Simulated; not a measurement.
# Pd (sc type): how the settings move a single-point run

Aim: see which settings change the result for Pd (sc type), by how much, and at what cost.

Program: an electronic-structure code. Level of theory: reference: DFT, LDA, PAW with the program's default frozen-core files, scalar-relativistic. These are calculated values, not measurements.

1 further run of the same task is left out (it didn't finish). Runs told in other sessions of the task aren't counted.

### Step 1. Starting point

The structure is cubic, space group Pm-3m (No. 221). Conventional cell: a = 2.118 Å, b = 2.118 Å, c = 2.118 Å, α = 90.00°, β = 90.00°, γ = 90.00°. Pd (site symmetry m-3m) has 6 Pd at 2.12 Å in its first shell of neighbours.

Coordinates:

```cif
data_structure
_symmetry_space_group_name_H-M 'P 1'
_symmetry_Int_Tables_number 1
_cell_length_a 2.1175
_cell_length_b 2.1175
_cell_length_c 2.1175
_cell_angle_alpha 90.000
_cell_angle_beta 90.000
_cell_angle_gamma 90.000
_cell_volume 9.49
loop_
_atom_site_label
_atom_site_type_symbol
_atom_site_fract_x
_atom_site_fract_y
_atom_site_fract_z
_atom_site_occupancy
Pd1 Pd 0.00000 0.00000 0.00000 1
```

### Step 2. Reference

input.yaml

```yaml
crystal:
  lattice:
    - [2.1175116536, 0.0, 0.0]
    - [0.0, 2.1175116536, 0.0]
    - [0.0, 0.0, 2.1175116536]
  atoms:
    - { symbol: Pd, position: [0.0, 0.0, 0.0] }
kpoints:
  mp_grid: { grid: [15, 15, 15] }
scf:
  occupations: { method: fermi_dirac, width: 0.1 }
hamiltonian:
  xc: lda
  pseudopotentials: { kind: paw }
output:
  forces: true
  stress: true
  eigenvalues: true
  populations: true
```

On the command line:

```
$ dft run input.yaml --threads 1 --pin off --max-ram 2048MiB --backend cpu --events-out ev --progress --plain --runs-dir out
```

From the output:

```text
[...]
Basis set: ecut = 420 eV, 179 PW (Γ)
[...]
k-points: 120 of 3375
[...]
SCF iter   1: F=—  HF=-6839.440528 eV  |F-HF|=—  |Δ(HF+E_count)|=         —  Δρ=3.26e-2  dr2=5.61e-2  ethr=1.77e-3  ⟨swp⟩=5.1  Hψ=8928  notcnv=0
preconditioner: auto → none  [metal: Δε(μ)=0.034 eV  Ē_g=20.033 eV  σ=0.100 eV  W_gap=0.08  n_scr=6 (ndim 8)  ℏωp=38.1 eV  f_vac=0.000  D(μ)=0.62/eV (n_scr^D=6)  sad-step TF]
SCF iter   2: F=—  HF=-6839.423374 eV  |F-HF|=—  |Δ(HF+E_count)|=   1.72e-2  Δρ=1.38e-2  dr2=8.32e-3  ethr=3.12e-4  ⟨swp⟩=2.0  Hψ=2951  notcnv=0  defer=8
[...]
SCF iter   5: F=-6839.421319 eV  HF=-6839.421319 eV  |F-HF|=1.14e-10  |Δ(HF+E_count)|=   1.01e-6  Δρ=3.67e-6  dr2=3.59e-10  ethr=2.60e-9  ⟨swp⟩=2.4  Hψ=2557  notcnv=0  defer=8
SCF iter   6: F=-6839.421319 eV  HF=-6839.421319 eV  |F-HF|=1.36e-11  |Δ(HF+E_count)|=  2.75e-10  Δρ=6.36e-7  dr2=1.70e-11  ethr=1.99e-12  ⟨swp⟩=1.6  Hψ=5171  notcnv=0
[...]
SCF converged after 6 iterations
Free energy (F): -6839.421319 eV
[...]
E sigma→0 (E₀):  -6839.410941 eV
[...]
Fermi energy:    34.890304 eV
[...]
  P = ⅓ Tr σ = 365.6177 GPa (3656.177 kbar)
[...]
```

Run time: 1.7 s. Hardware: 1 thread of Arm Neoverse V1, shared host; peak memory 0.26 GiB.

### Step 3. Variant: mp_grid.grid [22, 22, 22], spin_polarized true

Edit input.yaml of step 2 so:

```diff
@@ -8,3 +8,3 @@
 kpoints:
-  mp_grid: { grid: [15, 15, 15] }
+  mp_grid: { grid: [22, 22, 22] }
 scf:
@@ -19 +19,3 @@
   populations: true
+magnetization:
+  spin_polarized: true
```

On the command line:

```
$ dft run input.yaml --threads 1 --pin off --max-ram 2048MiB --backend cpu --events-out ev --progress --plain --runs-dir out
```

Output:

```text
band count auto-derived: 14 (N_el = 18.0; filled up to band 9; 13 by the electrons, moments and atoms)
Engine: dft
Pseudopotentials: kind: paw
Pseudopotential: Pd, paw, valence charge 18, recommended cutoff 420 eV (normal)
Functional definition: SPW92
  exchange = slater_x
  correlation = pw_c
Crystal: 1 atoms, lattice volume = 9.495 Å³
Basis set: ecut = 420 eV, 179 PW (Γ)
Bands: 14, of which v1, the nominal top of the filled ones, is band 9 counted from 1 (8 counted from 0)
Symmetry: 48 space group operations
Space group: Pm-3m (ITA 221), of the structure as read, at distance tolerance 2.1e-5 Å
k-points: 364 of 10648
Non-local potential: Pd, projectors of the file, l = 0: 2, l = 1: 2, l = 2: 2, l = 3: 1
PAW form: soft (Blöchl's): semilocal exchange-correlation on the pseudo side does not see the compensation charge
PAW frozen core: Pd, regenerated for the run's functional, and the local potential with it (the file was generated under x = pbe(κ = 0.804, μ = 0.2195149727645171), c = pbe(β = 0.06672455060314922))
PAW one-centre angular grid: Pd, 590 points (default); XC on 64 Gauss nodes
Initial density: superposition of atomic densities (chi_scale 0.1, normalization cell)
Initial wavefunctions: pseudopotential atomic-orbital guess
Functional: x = slater, c = lda
SCF iter   1: F=—  HF=-6839.808966 eV  |F-HF|=—  |Δ(HF+E_count)|=         —  Δρ=6.41e-2 (↑6.41e-2 ↓6.41e-2)  dr2=1.07e0  dr2_m=0.00e0  M=0.000 μB ∫|m|=0.000 μB  β_m=0.30  ethr=3.10e-3  ⟨swp⟩=5.1  Hψ=28182  notcnv=0
preconditioner: auto → none  [metal: Δε(μ)=0.006 eV  Ē_g=22.100 eV  σ=0.100 eV  W_gap=0.01  n_scr=6 (ndim 8)  ℏωp=38.1 eV  f_vac=0.000  D(μ)=0.75/eV (n_scr^D=6)  sad-step TF]
SCF iter   2: F=—  HF=-6839.086928 eV  |F-HF|=—  |Δ(HF+E_count)|=   7.22e-1  Δρ=9.64e-2 (↑5.66e-2 ↓9.64e-2)  dr2=5.64e-1  dr2_m=3.59e-1  M=0.780 μB ∫|m|=0.780 μB  ethr=3.10e-3  ⟨swp⟩=2.0  Hψ=9566  notcnv=0  defer=183
Mixer restart at iter 2: flushing history
SCF iter   3: F=—  HF=-6839.527318 eV  |F-HF|=—  |Δ(HF+E_count)|=         —  Δρ=8.00e-2 (↑8.00e-2 ↓4.81e-2)  dr2=4.94e-1  dr2_m=2.07e-1  M=0.167 μB ∫|m|=0.167 μB  β_m=0.30  ethr=3.10e-3  ⟨swp⟩=2.7  Hψ=24574  notcnv=0  defer=243
SCF iter   4: F=—  HF=-6839.412211 eV  |F-HF|=—  |Δ(HF+E_count)|=   1.15e-1  Δρ=4.84e-2 (↑4.84e-2 ↓4.10e-2)  dr2=9.23e-2  dr2_m=1.23e-1  M=0.125 μB ∫|m|=0.125 μB  β_m=0.46  ethr=2.74e-3  ⟨swp⟩=2.1  Hψ=16461  notcnv=0  defer=377
SCF iter   5: F=—  HF=-6839.411550 eV  |F-HF|=—  |Δ(HF+E_count)|=   6.61e-4  Δρ=1.95e-2 (↑1.95e-2 ↓1.85e-2)  dr2=4.69e-3  dr2_m=2.79e-2  M=0.058 μB ∫|m|=0.058 μB  β_m=0.60  ethr=5.13e-4  ⟨swp⟩=2.1  Hψ=15026  notcnv=0  defer=378
SCF iter   6: F=—  HF=-6839.419279 eV  |F-HF|=—  |Δ(HF+E_count)|=   7.73e-3  Δρ=3.18e-3 (↑2.90e-3 ↓3.18e-3)  dr2=3.82e-4  dr2_m=5.85e-4  M=0.008 μB ∫|m|=0.009 μB  β_m=0.78  ethr=2.60e-5  ⟨swp⟩=2.2  Hψ=16217  notcnv=0  defer=378
Mixer restart at iter 6: flushing history
SCF iter   7: F=—  HF=-6839.419262 eV  |F-HF|=—  |Δ(HF+E_count)|=         —  Δρ=1.13e-4 (↑1.13e-4 ↓1.13e-4)  dr2=2.31e-6  dr2_m=0.00e0  M=0.000 μB ∫|m|=0.000 μB  β_m=0.78  ethr=2.12e-6  ⟨swp⟩=4.4  Hψ=20039  notcnv=0  defer=30
SCF iter   8: F=—  HF=-6839.419265 eV  |F-HF|=—  |Δ(HF+E_count)|=   2.27e-6  Δρ=6.22e-5 (↑6.22e-5 ↓6.22e-5)  dr2=1.05e-6  dr2_m=0.00e0  M=0.000 μB ∫|m|=0.000 μB  β_m=0.69  ethr=1.29e-8  ⟨swp⟩=2.4  Hψ=10655  notcnv=0  defer=30
SCF iter   9: F=—  HF=-6839.419264 eV  |F-HF|=—  |Δ(HF+E_count)|=   3.84e-7  Δρ=2.10e-5 (↑2.10e-5 ↓2.10e-5)  dr2=1.06e-7  dr2_m=0.00e0  M=0.000 μB ∫|m|=0.000 μB  β_m=0.68  ethr=5.85e-9  ⟨swp⟩=2.3  Hψ=7499  notcnv=0  defer=30
SCF iter  10: F=-6839.419264 eV  HF=-6839.419264 eV  |F-HF|=4.78e-9  |Δ(HF+E_count)|=   1.68e-8  Δρ=5.67e-6 (↑5.67e-6 ↓5.67e-6)  dr2=7.76e-9  dr2_m=0.00e0  M=0.000 μB ∫|m|=0.000 μB  ethr=5.56e-10  ⟨swp⟩=4.9  Hψ=16990  notcnv=0
SCF 1 converged in 10 iterations: F = -6839.419264 eV  dr2 = 7.76e-9
SCF converged after 10 iterations
Magnetization: 0.0000 μB (9.0000 up, 9.0000 down)
Absolute magnetization: 0.0000 μB (∫|ρ↑−ρ↓|)
Spin contamination: 0.0000 ħ² per cell (⟨S²⟩ above its minimum at these occupations)
Per-site moments (μB) at R_I (Å): [(0.0, 0.87347355711)]
Free energy (F): -6839.419264 eV
Harris-Foulkes:  -6839.419264 eV  (|F-HF|=4.78e-9)
Internal energy: -6839.397210 eV  (E = F + TS)
E sigma→0 (E₀):  -6839.408237 eV
Entropy (-TS):   -0.022054 eV (-22.054 meV/atom)
Fermi energy:    34.921908 eV
--- Per-component energies (eV) ---
  E_band       = 83.911754
  E_kinetic    = 541.851843
  E_local      = -1236.596968  (includes V_loc(G=0)·N_el)
  E_nonlocal   = 228.315552
  E_hartree    = 556.178583
  E_xc         = -175.729087
  E_vxc        = -221.878307  (∫ρ·V_xc dr)
  E_paw        = -3628.408236  (= ΣΔE_a)
  E_vpaw       = -340.141881  (= ΣTr[D̂ρ^β])
  E_aug_tail   = 0.000185  (compensation charges beyond the density's cutoff)
  E_ewald      = -3125.689814
  E_core_change = 0.680734  (= ΣΔE_core)
  E_smearing   = -0.022054  (= −TS)
  E_closure    = -0.000000  (closes the sum)
  Σ components = -6839.419264   (vs F -6839.419264, Δ=0.00e0)
--- Forces (eV/Å), atoms counted from 1 ---
  atom   1  Pd    -0.00000000    -0.00000000    -0.00000000
  max |Σ_I F_I| component: 1.40e-31 eV/Å
--- Stress (GPa, compression-positive) ---
      365.375128       0.000000       0.000000
        0.000000     365.375128       0.000000
        0.000000       0.000000     365.375128
  P = ⅓ Tr σ = 365.3751 GPa (3653.751 kbar)
--- Band table (eV; the first three rows and the last of 728) ---
  k-point 0 ↑: bands = ["-52.0107", "-16.3231", "-16.3231", "-16.3231", "23.6303", "23.7681", "23.7681", "35.1679", "35.1679", "35.1679", "55.2942", "55.2942", "55.2942", "66.1944"]
  k-point 1 ↑: bands = ["-52.0019", "-16.3843", "-16.3179", "-16.3179", "23.7069", "23.7901", "23.9055", "35.0494", "35.0494", "35.1767", "54.7854", "55.4723", "55.4723", "64.5806"]
  k-point 2 ↑: bands = ["-51.9762", "-16.5615", "-16.3026", "-16.3026", "23.8548", "23.8560", "24.3869", "34.7139", "34.7139", "35.2027", "53.5229", "55.9811", "55.9811", "62.5512"]
  k-point 363 ↓: bands = ["-50.7174", "-18.3016", "-18.3016", "-18.3016", "24.6774", "24.6774", "24.6774", "38.5594", "38.5594", "42.9604", "52.7803", "52.7803", "52.7803", "61.1833"]
--- Löwdin populations: 1 site ---
  site symbol       q [e]    m [muB]
     0     Pd     17.2761     0.0000
  spilling = 0.040218 (of n_electrons = 18.000000)
```

It took 7.3 s on 1 thread of Arm Neoverse V1, shared host; peak memory 0.33 GiB.

Changing the k-point mesh and spin polarisation moves the energy by +2.1 meV/atom. The moments died out, so spin adds nothing to this shift. Cost: 10 SCF cycles against 6, 7.3 s against 1.7 s.

### Step 4. Variant: dr2_threshold 1.0e-08

Edit input.yaml of step 2 so:

```diff
@@ -11,2 +11,3 @@
   occupations: { method: fermi_dirac, width: 0.1 }
+  convergence: { dr2_threshold: 1.0e-08 }
 hamiltonian:
```

On the command line:

```
$ dft run input.yaml --threads 1 --pin off --max-ram 2048MiB --backend cpu --events-out ev --progress --plain --runs-dir out
```

Output:

```text
Warning: output.stress: scf.convergence.dr2_threshold = 1e-8 eV is looser than the 1e-10 eV advised for a printed stress (1e-10 eV for each atom of the cell: 1). What an SCF threshold leaves in a stress goes as its square root, and in the free energy as the threshold itself, and one threshold admits the most on a small cell: of the crystals measured, under no hybrid functional and no lock of the moments, on runs that ended without the residual-converged pass, on stresses that held no estimate of that error, the worst erred by over 100 MPa in a component at 1e-7 eV an atom and by under 5 at 1e-10. Set scf.convergence.dr2_threshold to 1e-10 eV or tighter. The threshold is an SCF's pass mark: one that does not reach it within its budget of iterations ends unconverged, or closes short of it on a stop that the run arms, and scf.convergence.dr2_threshold's page says what that costs each kind of run
Engine: dft
Pseudopotentials: kind: paw
Pseudopotential: Pd, paw, valence charge 18, recommended cutoff 420 eV (normal)
Functional definition: SPW92
  exchange = slater_x
  correlation = pw_c
Crystal: 1 atoms, lattice volume = 9.495 Å³
Basis set: ecut = 420 eV, 179 PW (Γ)
Bands: 13, of which v1, the nominal top of the filled ones, is band 9 counted from 1 (8 counted from 0)
Symmetry: 48 space group operations
Space group: Pm-3m (ITA 221), of the structure as read, at distance tolerance 2.1e-5 Å
k-points: 120 of 3375
Non-local potential: Pd, projectors of the file, l = 0: 2, l = 1: 2, l = 2: 2, l = 3: 1
PAW form: soft (Blöchl's): semilocal exchange-correlation on the pseudo side does not see the compensation charge
PAW frozen core: Pd, regenerated for the run's functional, and the local potential with it (the file was generated under x = pbe(κ = 0.804, μ = 0.2195149727645171), c = pbe(β = 0.06672455060314922))
PAW one-centre angular grid: Pd, 590 points (default); XC on 64 Gauss nodes
Initial density: superposition of atomic densities (neutral atoms: chi_scale 0, normalization atom), corrected by the library's trained network
Initial wavefunctions: pseudopotential atomic-orbital guess
Functional: x = slater, c = lda
SCF iter   1: F=—  HF=-6839.440528 eV  |F-HF|=—  |Δ(HF+E_count)|=         —  Δρ=3.26e-2  dr2=5.61e-2  ethr=1.77e-3  ⟨swp⟩=5.1  Hψ=8928  notcnv=0
preconditioner: auto → none  [metal: Δε(μ)=0.034 eV  Ē_g=20.033 eV  σ=0.100 eV  W_gap=0.08  n_scr=6 (ndim 8)  ℏωp=38.1 eV  f_vac=0.000  D(μ)=0.62/eV (n_scr^D=6)  sad-step TF]
SCF iter   2: F=—  HF=-6839.423374 eV  |F-HF|=—  |Δ(HF+E_count)|=   1.72e-2  Δρ=1.38e-2  dr2=8.32e-3  ethr=3.12e-4  ⟨swp⟩=2.0  Hψ=2951  notcnv=0  defer=8
SCF iter   3: F=—  HF=-6839.421239 eV  |F-HF|=—  |Δ(HF+E_count)|=   2.14e-3  Δρ=1.75e-3  dr2=7.16e-5  ethr=4.62e-5  ⟨swp⟩=2.3  Hψ=2100  notcnv=0  defer=8
SCF iter   4: F=—  HF=-6839.421320 eV  |F-HF|=—  |Δ(HF+E_count)|=   8.16e-5  Δρ=9.07e-5  dr2=4.68e-7  ethr=3.98e-7  ⟨swp⟩=2.4  Hψ=2525  notcnv=0  defer=8
SCF iter   5: F=—  HF=-6839.421319 eV  |F-HF|=—  |Δ(HF+E_count)|=   1.49e-6  Δρ=3.67e-6  dr2=3.61e-10  ethr=2.60e-9  ⟨swp⟩=2.4  Hψ=2549  notcnv=0  defer=8
SCF iter   6: F=-6839.421319 eV  HF=-6839.421319 eV  |F-HF|=1.46e-11  |Δ(HF+E_count)|=  2.83e-10  Δρ=6.35e-7  dr2=1.70e-11  ethr=2.00e-12  ⟨swp⟩=2.2  Hψ=5488  notcnv=0
SCF 1 converged in 6 iterations: F = -6839.421319 eV  dr2 = 1.70e-11
SCF converged after 6 iterations
Free energy (F): -6839.421319 eV
Harris-Foulkes:  -6839.421319 eV  (|F-HF|=1.46e-11)
Internal energy: -6839.400564 eV  (E = F + TS)
E sigma→0 (E₀):  -6839.410941 eV
Entropy (-TS):   -0.020755 eV (-20.755 meV/atom)
Fermi energy:    34.890304 eV
--- Per-component energies (eV) ---
  E_band       = 83.991345
  E_kinetic    = 541.881274
  E_local      = -1236.718473  (includes V_loc(G=0)·N_el)
  E_nonlocal   = 228.324478
  E_hartree    = 556.270255
  E_xc         = -175.733216
  E_vxc        = -221.883749  (∫ρ·V_xc dr)
  E_paw        = -3628.415987  (= ΣΔE_a)
  E_vpaw       = -340.153061  (= ΣTr[D̂ρ^β])
  E_aug_tail   = 0.000185  (compensation charges beyond the density's cutoff)
  E_ewald      = -3125.689814
  E_core_change = 0.680734  (= ΣΔE_core)
  E_smearing   = -0.020755  (= −TS)
  E_closure    = 0.000000  (closes the sum)
  Σ components = -6839.421319   (vs F -6839.421319, Δ=0.00e0)
--- Forces (eV/Å), atoms counted from 1 ---
  atom   1  Pd    -0.00000000     0.00000000     0.00000000
  max |Σ_I F_I| component: 2.30e-31 eV/Å
--- Stress (GPa, compression-positive) ---
      365.617664       0.000000       0.000000
        0.000000     365.617664       0.000000
       -0.000000       0.000000     365.617664
  P = ⅓ Tr σ = 365.6177 GPa (3656.177 kbar)
--- Band table (eV; the first three rows and the last of 120) ---
  k-point 0: bands = ["-52.0046", "-16.3174", "-16.3174", "-16.3174", "23.6297", "23.7758", "23.7758", "35.1706", "35.1706", "35.1706", "55.2939", "55.2939", "55.2939"]
  k-point 1: bands = ["-51.9859", "-16.4477", "-16.3062", "-16.3062", "23.7704", "23.8228", "24.0930", "34.9199", "34.9199", "35.1895", "54.2616", "55.6720", "55.6720"]
  k-point 2: bands = ["-51.9326", "-16.8098", "-16.2746", "-16.2746", "23.9579", "24.0598", "25.1244", "34.2530", "34.2530", "35.2433", "52.0403", "56.7033", "56.7033"]
  k-point 119: bands = ["-50.7255", "-18.2808", "-18.2775", "-18.2775", "24.6945", "24.7775", "24.7775", "38.2603", "38.2603", "43.2037", "51.9849", "53.0217", "53.0217"]
--- Löwdin populations: 1 site ---
  site symbol       q [e]
     0     Pd     17.2803
  spilling = 0.039981 (of n_electrons = 18.000000)
```

It took 1.6 s on 1 thread of Arm Neoverse V1, shared host; peak memory 0.26 GiB.

Energy and cycle count are those of the reference, so the change (convergence setting) left the result and the number of cycles as they were.

### Step 5. Comparison

| run | ending | energy change | pressure (GPa) | gap (eV) | force (eV/Å) | cycles | time |
| --- | --- | --- | --- | --- | --- | --- | --- |
| reference | converged | 0 | 365.6 | 0.00 | 0.00 | 6 | 1.7 s |
| 1: mp_grid.grid [22, 22, 22], spin_polarized true | converged | +2.1 meV/atom | 365.4 | 0.00 | 0.00 | 10 | 7.3 s |
| 2: dr2_threshold 1.0e-08 | converged | 0.0 meV/atom | 365.6 | 0.00 | 0.00 | 6 | 1.6 s |

Residual by cycle in the longest SCF loop of each run; runs are numbered as in the table. The quantity is the density residual dr2, in eV.

| cycle | reference | run 1 | run 2 |
| --- | --- | --- | --- |
| 1 | 0.0561 | 1.07 | 0.0561 |
| 2 | 0.00832 | 0.564 | 0.00832 |
| 3 | 7.2e-5 | 0.494 | 7.2e-5 |
| 4 | 4.7e-7 | 0.0923 | 4.7e-7 |
| 5 | 3.6e-10 | 0.00469 | 3.6e-10 |
| 6 | 1.7e-11 | 3.8e-4 | 1.7e-11 |
| 7 | - | 2.3e-6 | - |
| 8 | - | 1.0e-6 | - |
| 9 | - | 1.1e-7 | - |
| 10 | - | 7.8e-9 | - |

Of the converged runs whose energies compare with the reference's, «mp_grid.grid [22, 22, 22], spin_polarized true» moves the energy most (+2.1 meV/atom) and «dr2_threshold 1.0e-08» least (0.0 meV/atom). The pressure spans 365.4 to 365.6 GPa over the reference and the converged variants. Of the variants the dearest is «mp_grid.grid [22, 22, 22], spin_polarized true» (7.3 s), the cheapest «dr2_threshold 1.0e-08» (1.6 s), on a shared host. The structure is not at rest: the sound run finds 366 GPa, so these are no properties of the relaxed crystal. 
